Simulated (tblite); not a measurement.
# GFN2-xTB run of CH5AlOSi (SMILES [CH3][Al]1[O][SiH2]1)

What is the vertical singlet–triplet gap of CH5AlOSi at GFN2-xTB? Input form: a Python script.

Program for the calculation: tblite 0.8.0.

31 further runs of the same task are left out: 31 set aside as unsound or not needed.

**1. The molecule**

CH5AlOSi has 9 atoms, charge 0, and is taken as a singlet. SMILES: `[CH3][Al]1[O][SiH2]1`. Geometry: a GFN2-xTB relaxation, a rough one for these elements and not checked as a minimum.

Bond lengths: C1–Al2 1.996 Å, Al2–O3 1.726 Å, Al2–Si4 2.331 Å, O3–Si4 1.751 Å, C1–H5 1.098 Å, C1–H6 1.096 Å, C1–H7 1.095 Å, Si4–H8 1.476 Å, Si4–H9 1.476 Å. Some angles: C1–Al2–O3 134.8°, C1–Al2–Si4 176.8°, O3–Al2–Si4 48.3°, Al2–O3–Si4 84.2°, Al2–Si4–O3 47.4°, Al2–C1–H5 110.9°, Al2–C1–H6 111.1°, Al2–C1–H7 112.1°, Al2–Si4–H8 125.5°, Al2–Si4–H9 125.9°.

**2. Energy and gradient at GFN2-xTB**

Input file input.xyz:

```xyz
9

C     -0.182600     1.616750    -1.300860
Al    -0.123550     0.057640    -0.056590
O      1.130690    -0.792620     0.769960
Si    -0.182410    -1.775300     1.382460
H      0.523230     1.481910    -2.130920
H      0.102600     2.542890    -0.788300
H     -1.179450     1.765200    -1.727790
H      0.067610    -3.177110     0.995250
H     -0.156120    -1.719360     2.856790
```

Input file xtb_job.py:

```python
"""GFN2-xTB energy and gradient"""
import json
import numpy as np
from tblite.interface import Calculator
from tblite.interface import symbols_to_numbers

symbols = list(map(str, np.loadtxt("input.xyz", skiprows=2, usecols=0, dtype=str, ndmin=1)))
numbers = np.array(symbols_to_numbers(symbols))
positions = np.loadtxt("input.xyz", skiprows=2, usecols=(1, 2, 3), ndmin=2) / 0.52917721

calculator = Calculator("GFN2-xTB", numbers, positions, charge=0, uhf=0)
calculator.set("accuracy", 0.1)
calculator.add("spin-polarization", 1.0)
res = calculator.singlepoint()

print(f"Energy: {res.get('energy') * 627.5095:.8f} kcal/mol")
eps = np.atleast_2d(res.get("orbital-energies")) * 27.211386
occ = np.atleast_2d(res.get("orbital-occupations"))
filled = occ.sum(axis=0) if eps.shape[0] == 1 else occ[0]
homo = np.nonzero(filled > 0.5)[0].max()
print("  MO   occupation   energy/eV")
for i in range(max(0, homo - 4), min(eps.shape[1], homo + 5)):
    print(f"{i + 1:4d} {filled[i]:10.4f} {eps[0, i]:12.4f}")
mu = res.get("dipole") * 2.541746
print(f"|mu|: {np.linalg.norm(mu):.4f} D, components " + " ".join(f"{c:.4f}" for c in mu))
q = res.get("charges")
g = res.get("gradient")
print("atom     charge      dE/dx        dE/dy        dE/dz   (Eh/bohr)")
for i, s in enumerate(symbols):
    print(f"{s:<2}{i + 1:<3} {q[i]:9.4f} {g[i, 0]:12.7f} {g[i, 1]:12.7f} {g[i, 2]:12.7f}")
print(f"gradient norm {np.linalg.norm(g):.6f} Eh/bohr")
out = {k: np.asarray(res.get(k)).tolist() for k in ("energy", "gradient", "charges", "dipole", "orbital-energies", "orbital-occupations")}
out.update(symbols=symbols, positions=(positions * 0.529177210903).tolist())
json.dump(out, open("results.json", "w"))
```

On the command line:

```bash
$ python xtb_job.py
```

What it wrote:

```text
------------------------------------------------------------
  cycle        total energy    energy error   density error
------------------------------------------------------------
      1     -11.28409344036  -1.1385623E+01   4.6210678E-01
      2     -11.46761930057  -1.8352586E-01   3.5827281E-01
      3     -11.42111432759   4.6504973E-02   2.0288966E-01
      4     -11.44263908923  -2.1524762E-02   1.2130650E-01
      5     -11.52793029083  -8.5291202E-02   8.2878674E-02
      6     -11.56062958084  -3.2699290E-02   4.1616328E-02
      7     -11.56128119515  -6.5161431E-04   1.8688294E-02
      8     -11.56137197464  -9.0779485E-05   5.6648109E-03
      9     -11.56140009324  -2.8118605E-05   4.0561565E-03
     10     -11.56141303257  -1.2939329E-05   1.3617105E-03
     11     -11.56141741341  -4.3808403E-06   3.8029567E-04
     12     -11.56141747957  -6.6162306E-08   2.9153179E-04
     13     -11.56141794696  -4.6738527E-07   1.5457489E-04
     14     -11.56141795946  -1.2502014E-08   4.7978779E-05
     15     -11.56141796693  -7.4723818E-09   3.6077028E-05
     16     -11.56141796763  -6.9658945E-10   6.7360346E-06
     17     -11.56141796766  -3.0416558E-11   2.3099461E-06
     18     -11.56141796767  -1.3219648E-11   1.1337428E-06
------------------------------------------------------------

 total:                                   0.028 sec
Energy: -7254.89960819 kcal/mol
  MO   occupation   energy/eV
   7     1.0000     -11.6350
   8     1.0000     -11.6076
   9     1.0000     -10.9232
  10     1.0000     -10.6252
  11     1.0000      -8.5128
  12     0.0000      -6.8476
  13     0.0000      -5.0890
  14     0.0000      -3.8240
  15     0.0000      -3.5855
|mu|: 3.3091 D, components -2.3402 1.6859 -1.6221
atom     charge      dE/dx        dE/dy        dE/dz   (Eh/bohr)
C 1     -0.2063    0.0000727    0.0003536    0.0002508
Al2      0.2785    0.0001431    0.0000164    0.0000568
O 3     -0.5611    0.0003159    0.0001401   -0.0000461
Si4      0.4555   -0.0004334   -0.0000391   -0.0000348
H 5      0.0774    0.0001562   -0.0000822   -0.0002422
H 6      0.0734   -0.0001847   -0.0002749   -0.0001195
H 7      0.0629   -0.0001371    0.0000261    0.0000150
H 8     -0.0904    0.0000332   -0.0000826   -0.0000199
H 9     -0.0899    0.0000341   -0.0000575    0.0001399
gradient norm 0.000892 Eh/bohr
```

Wall time 0.66 s (1 thread of Intel Xeon at 2.50GHz (Skylake/Cascade Lake), shared host).

**3. The triplet, same level**

input.xyz is that of step 2.

Input file script.py:

```python
import json
import numpy as np
from tblite.interface import Calculator
from tblite.interface import symbols_to_numbers

symbols = list(map(str, np.loadtxt("input.xyz", skiprows=2, usecols=0, dtype=str, ndmin=1)))
numbers = np.array(symbols_to_numbers(symbols))
positions = np.loadtxt("input.xyz", skiprows=2, usecols=(1, 2, 3), ndmin=2) / 0.52917721

calc = Calculator("GFN2-xTB", numbers, positions, charge=0, uhf=2)
calc.set("accuracy", 0.1)
calc.add("spin-polarization", 1.0)
result = calc.singlepoint()

print(f"total energy: {result.get('energy') * 2625.4996:.8f} kJ/mol")
eps = np.atleast_2d(result.get("orbital-energies")) * 27.211386
occ = np.atleast_2d(result.get("orbital-occupations"))
filled = occ.sum(axis=0) if eps.shape[0] == 1 else occ[0]
homo = np.nonzero(filled > 0.5)[0].max()
print("  MO   occupation   energy/eV")
for i in range(max(0, homo - 4), min(eps.shape[1], homo + 5)):
    print(f"{i + 1:4d} {filled[i]:10.4f} {eps[0, i]:12.4f}")
mu = result.get("dipole") * 2.541746
print(f"|mu|: {np.linalg.norm(mu):.4f} D, components " + " ".join(f"{c:.4f}" for c in mu))
q = result.get("charges")
g = result.get("gradient")
print("atom     charge      dE/dx        dE/dy        dE/dz   (Eh/bohr)")
for i, s in enumerate(symbols):
    print(f"{s:<2}{i + 1:<3} {q[i]:9.4f} {g[i, 0]:12.7f} {g[i, 1]:12.7f} {g[i, 2]:12.7f}")
print(f"gradient norm {np.linalg.norm(g):.6f} Eh/bohr")
out = {k: np.asarray(result.get(k)).tolist() for k in ("energy", "gradient", "charges", "dipole", "orbital-energies", "orbital-occupations")}
out.update(symbols=symbols, positions=(positions * 0.529177210903).tolist())
json.dump(out, open("results.json", "w"))
```

On the command line:

```bash
$ python script.py
```

What it wrote:

```text
------------------------------------------------------------
  cycle        total energy    energy error   density error
------------------------------------------------------------
      1     -11.24071732883  -1.1342247E+01   3.7244510E-01
      2     -11.47531916967  -2.3460184E-01   2.2366151E-01
      3     -11.47639574799  -1.0765783E-03   1.3913951E-01
      4     -11.48695196037  -1.0556212E-02   7.2044297E-02
      5     -11.50442189521  -1.7469935E-02   1.8659405E-02
      6     -11.50471500866  -2.9311345E-04   9.2481405E-03
      7     -11.50476848158  -5.3472926E-05   4.6825042E-03
      8     -11.50477840358  -9.9219986E-06   3.5649283E-03
      9     -11.50478889280  -1.0489218E-05   1.1429416E-03
     10     -11.50479064946  -1.7566633E-06   3.7701891E-04
     11     -11.50479075311  -1.0365165E-07   2.5148773E-04
     12     -11.50479103606  -2.8294629E-07   7.7111063E-05
     13     -11.50479104273  -6.6651307E-09   2.9448403E-05
     14     -11.50479104330  -5.7807270E-10   1.6147019E-05
     15     -11.50479104381  -5.0440008E-10   5.1879152E-06
     16     -11.50479104386  -5.3487881E-11   1.6545932E-06
------------------------------------------------------------

 total:                                   0.019 sec
total energy: -30205.82428374 kJ/mol
  MO   occupation   energy/eV
   8     1.0000     -12.3748
   9     1.0000     -11.3546
  10     1.0000     -10.9418
  11     1.0000      -9.1112
  12     1.0000      -7.2186
  13     0.0000      -5.7498
  14     0.0000      -4.6434
  15     0.0000      -4.1113
  16     0.0000      -4.0028
|mu|: 2.2215 D, components -2.1519 0.2717 -0.4798
atom     charge      dE/dx        dE/dy        dE/dz   (Eh/bohr)
C 1     -0.2158   -0.0051524   -0.0093746    0.0072842
Al2      0.2688   -0.0003848   -0.0315581    0.0248640
O 3     -0.4898    0.0331217    0.0188939   -0.0109078
Si4      0.4492   -0.0246763    0.0289822   -0.0258710
H 5      0.0422    0.0016807   -0.0013628   -0.0001174
H 6      0.0407    0.0005230   -0.0002226    0.0011297
H 7      0.0375   -0.0012236    0.0007471   -0.0007200
H 8     -0.0665   -0.0019586   -0.0027696    0.0025068
H 9     -0.0662   -0.0019297   -0.0033354    0.0018315
gradient norm 0.074282 Eh/bohr
```

Run time: 0.55 s. Hardware: 1 thread of Intel Xeon at 2.50GHz (Skylake/Cascade Lake), shared host.

**4. Outcome**

Level: GFN2-xTB.

| quantity | value |
| --- | --- |
| singlet: total energy | -11.56142 Eh |
| singlet: dipole moment | 3.31 D |
| singlet: HOMO energy | -8.51 eV |
| singlet: LUMO energy | -6.85 eV |
| singlet: HOMO–LUMO gap | 1.67 eV |
| singlet: largest force on an atom | 0.023 eV/Å |
| triplet: total energy | -11.50479 Eh |
| triplet: dipole moment | 2.22 D |
| triplet: HOMO energy (as the program lists it) | -7.22 eV |
| triplet: LUMO energy (as the program lists it) | -5.75 eV |
| triplet: largest force on an atom | 2.367 eV/Å |
| vertical energy of the triplet above the singlet | 1.541 eV |

In words: At this shape the triplet lies 1.54 eV (149 kJ/mol) above the singlet. Mulliken charges (triplet) run from -0.49 on O3 to +0.45 on Si4.
